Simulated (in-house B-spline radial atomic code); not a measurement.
# Au⁷⁸⁺: excited configurations in jj coupling

How much energy does it take to promote electrons of Au⁷⁸⁺ to other shells? Each configuration is solved by itself and compared with the reference.

Method: Dirac-Hartree-Fock, average of configuration, Fermi nucleus, basis-set limit. Code: in-house B-spline radial atomic code version 1.

**1. Starting point**

```
element       : gold (Z = 79)
charge        : +78
electrons     : 1
configuration : 1s1
Hamiltonian   : Dirac-Coulomb
nucleus       : Fermi, rms radius 5.437 fm
```

Settings, as recorded:

```ini
Z = 79
electrons = 1.0
configuration = 1s1
hamiltonian = dirac
method = hf
spin_polarised = False
nucleus = fermi
rms_radius = 5.4371
mass_number = 197
atomic_mass = 196.966570103
speed_of_light = 137.035999084
```

This reference run was done before. Its total energy is -3432.781322 hartree, and its levels are (the highest eight at most):

```
orbital  occupation  energy (eV)  <r> (bohr)
  1s1/2           1     -93410.7     0.01668
```

**2. Configuration 2p-1**

In configurations, a minus sign after the shell means j = l − 1/2 and a plus sign j = l + 1/2; the count of electrons follows.

Settings: those of step 1 with these lines changed.

```diff
@@ -2,3 +2,3 @@
 electrons = 1.0
-configuration = 1s1
+configuration = 2p-1
 hamiltonian = dirac
```

Main fields of the result record, rounded:

```text
status: converged
iterations: 2
energy [hartree]: {"total": -879.205706746, "kinetic": 1123.81736828, "nuclear": -2003.02307503, "coulomb": -1.7763568394e-15}
qed [hartree]: {"self_energy": 0.1078716, "uehling": -0.02926594, "wichmann_kroll": 0.001503628}
recoil [hartree]: 0.002448713
total_with_corrections [hartree]: -879.123148707
orbitals [hartree, bohr; first row names the columns]:
  - ["name", "occ", "eps", "<r>"]
  - ["2p1/2", 1.0, -879.20571, 0.053414]
sum_r [bohr^k]: {"-1": 25.35498, "1": 0.05341358, "2": 0.003542185}
energy_minus_base [hartree]: 2553.57561
energy_minus_base_with_corrections [hartree]: 2547.89658
```

Run time: 0.1 s. Hardware: 1 thread, shared host.

energy_minus_base is the energy less that of the reference run.

**3. Configuration 4d+1**

Settings: those of step 2 with these lines changed.

```diff
@@ -2,3 +2,3 @@
 electrons = 1.0
-configuration = 2p-1
+configuration = 4d+1
 hamiltonian = dirac
```

Main fields:

```text
status: converged
iterations: 2
energy [hartree]: {"total": -197.44185588, "kinetic": 202.360354286, "nuclear": -399.802210165, "coulomb": 2.22044604925e-16}
qed [hartree]: {"self_energy": 0.006516223, "uehling": -1.830598e-06, "wichmann_kroll": 3.613909e-07}
recoil [hartree]: 0.0005499036
total_with_corrections [hartree]: -197.434791222
orbitals [hartree, bohr; first row names the columns]:
  - ["name", "occ", "eps", "<r>"]
  - ["4d5/2", 1.0, -197.44186, 0.26113]
sum_r [bohr^k]: {"-1": 5.060787, "1": 0.2611267, "2": 0.07814688}
energy_minus_base [hartree]: 3235.33947
energy_minus_base_with_corrections [hartree]: 3229.58494
```

Wall time 0.11 s (1 thread, shared host).

Radial density 4πr²n(r) and radial functions P(r) = rR(r):

```
r (bohr)      4πr²n    4d5/2
 0.00122  5.078e-09   0.0001
 0.00172  3.734e-08   0.0002
 0.00244  2.817e-07   0.0005
 0.00346  2.086e-06   0.0014
 0.00490  1.499e-05   0.0039
 0.00694  0.0001043   0.0102
 0.00984  0.0006974   0.0263
  0.0139   0.004278   0.0651
  0.0198    0.02487   0.1569
  0.0280     0.1213   0.3464
  0.0397     0.4865   0.6936
  0.0562      1.413   1.1813
  0.0797      2.434   1.5481
   0.113      1.387   1.1602
   0.160     0.1648  -0.3935
   0.227      4.225  -2.0548
   0.321      3.809  -1.9491
   0.455     0.4642  -0.6801
   0.645   0.005102  -0.0713
   0.914  2.210e-06  -0.0015
```

Clear maxima of the radial density (full grid of the record): 0.080, 0.27 bohr.

**4. Configuration 5g-1**

Settings: those of step 3 with these lines changed.

```diff
@@ -2,3 +2,3 @@
 electrons = 1.0
-configuration = 4d+1
+configuration = 5g-1
 hamiltonian = dirac
```

Main fields:

```text
status: converged
iterations: 2
energy [hartree]: {"total": -125.65882668, "kinetic": 127.355064283, "nuclear": -253.013890964}
qed [hartree]: {"self_energy": -0.0005456056, "uehling": -1.151965e-11, "wichmann_kroll": 1.191455e-09}
recoil [hartree]: 0.0003499777
total_with_corrections [hartree]: -125.659022307
orbitals [hartree, bohr; first row names the columns]:
  - ["name", "occ", "eps", "<r>"]
  - ["5g7/2", 1.0, -125.65883, 0.34403]
sum_r [bohr^k]: {"-1": 3.202707, "1": 0.3440273, "2": 0.1292737}
energy_minus_base [hartree]: 3307.12249
energy_minus_base_with_corrections [hartree]: 3301.36071
```

It took 0.05 s on 1 thread, shared host.

**5. 2s1**

Settings: those of step 4 with these lines changed.

```diff
@@ -2,3 +2,3 @@
 electrons = 1.0
-configuration = 5g-1
+configuration = 2s1
 hamiltonian = dirac
```

Main fields:

```text
status: converged
iterations: 2
energy [hartree]: {"total": -878.923652192, "kinetic": 1121.79768829, "nuclear": -2000.72134049, "coulomb": -1.7763568394e-15}
qed [hartree]: {"self_energy": 1.233953, "uehling": -0.2466734, "wichmann_kroll": 0.01043927}
recoil [hartree]: 0.002447927
total_with_corrections [hartree]: -877.923484954
orbitals [hartree, bohr; first row names the columns]:
  - ["name", "occ", "eps", "<r>"]
  - ["2s1/2", 1.0, -878.92365, 0.066094]
sum_r [bohr^k]: {"-1": 25.32883, "1": 0.06609402, "2": 0.005210719}
energy_minus_base [hartree]: 2553.85767
energy_minus_base_with_corrections [hartree]: 2549.09625
```

Run time: 0.08 s. Hardware: 1 thread, shared host.

**6. Run with 5p+1**

Settings: those of step 5 with these lines changed.

```diff
@@ -2,3 +2,3 @@
 electrons = 1.0
-configuration = 2s1
+configuration = 5p+1
 hamiltonian = dirac
```

Main fields:

```text
status: converged
iterations: 2
energy [hartree]: {"total": -127.851041392, "kinetic": 134.181636694, "nuclear": -262.032678086, "coulomb": 1.11022302463e-16}
qed [hartree]: {"self_energy": 0.01229526, "uehling": -0.0001670138, "wichmann_kroll": 1.275254e-05}
recoil [hartree]: 0.0003560833
total_with_corrections [hartree]: -127.838544314
orbitals [hartree, bohr; first row names the columns]:
  - ["name", "occ", "eps", "<r>"]
  - ["5p3/2", 1.0, -127.85104, 0.44936]
sum_r [bohr^k]: {"-1": 3.316869, "1": 0.4493611, "2": 0.2279775}
energy_minus_base [hartree]: 3304.93028
energy_minus_base_with_corrections [hartree]: 3299.18119
```

It took 0.04 s on 1 thread, shared host.

**7. The excitation energies**

| net move | configuration | energy above the reference (eV) | with Breit, QED, recoil (eV) | largest <r> (bohr) |
| --- | --- | --- | --- | --- |
| 1s → 2p1/2 | 2p-1 | 69486.3 | 69331.8 | 0.0534 |
| 1s → 2s | 2s1 | 69494.0 | 69364.4 | 0.0661 |
| 1s → 4d5/2 | 4d+1 | 88038.1 | 87881.5 | 0.261 |
| 1s → 5p3/2 | 5p+1 | 89931.7 | 89775.3 | 0.449 |
| 1s → 5g7/2 | 5g-1 | 89991.4 | 89834.6 | 0.344 |

What this shows: The energies run from 69486.3 eV (1s → 2p1/2) to 89991.4 eV (1s → 5g7/2). 
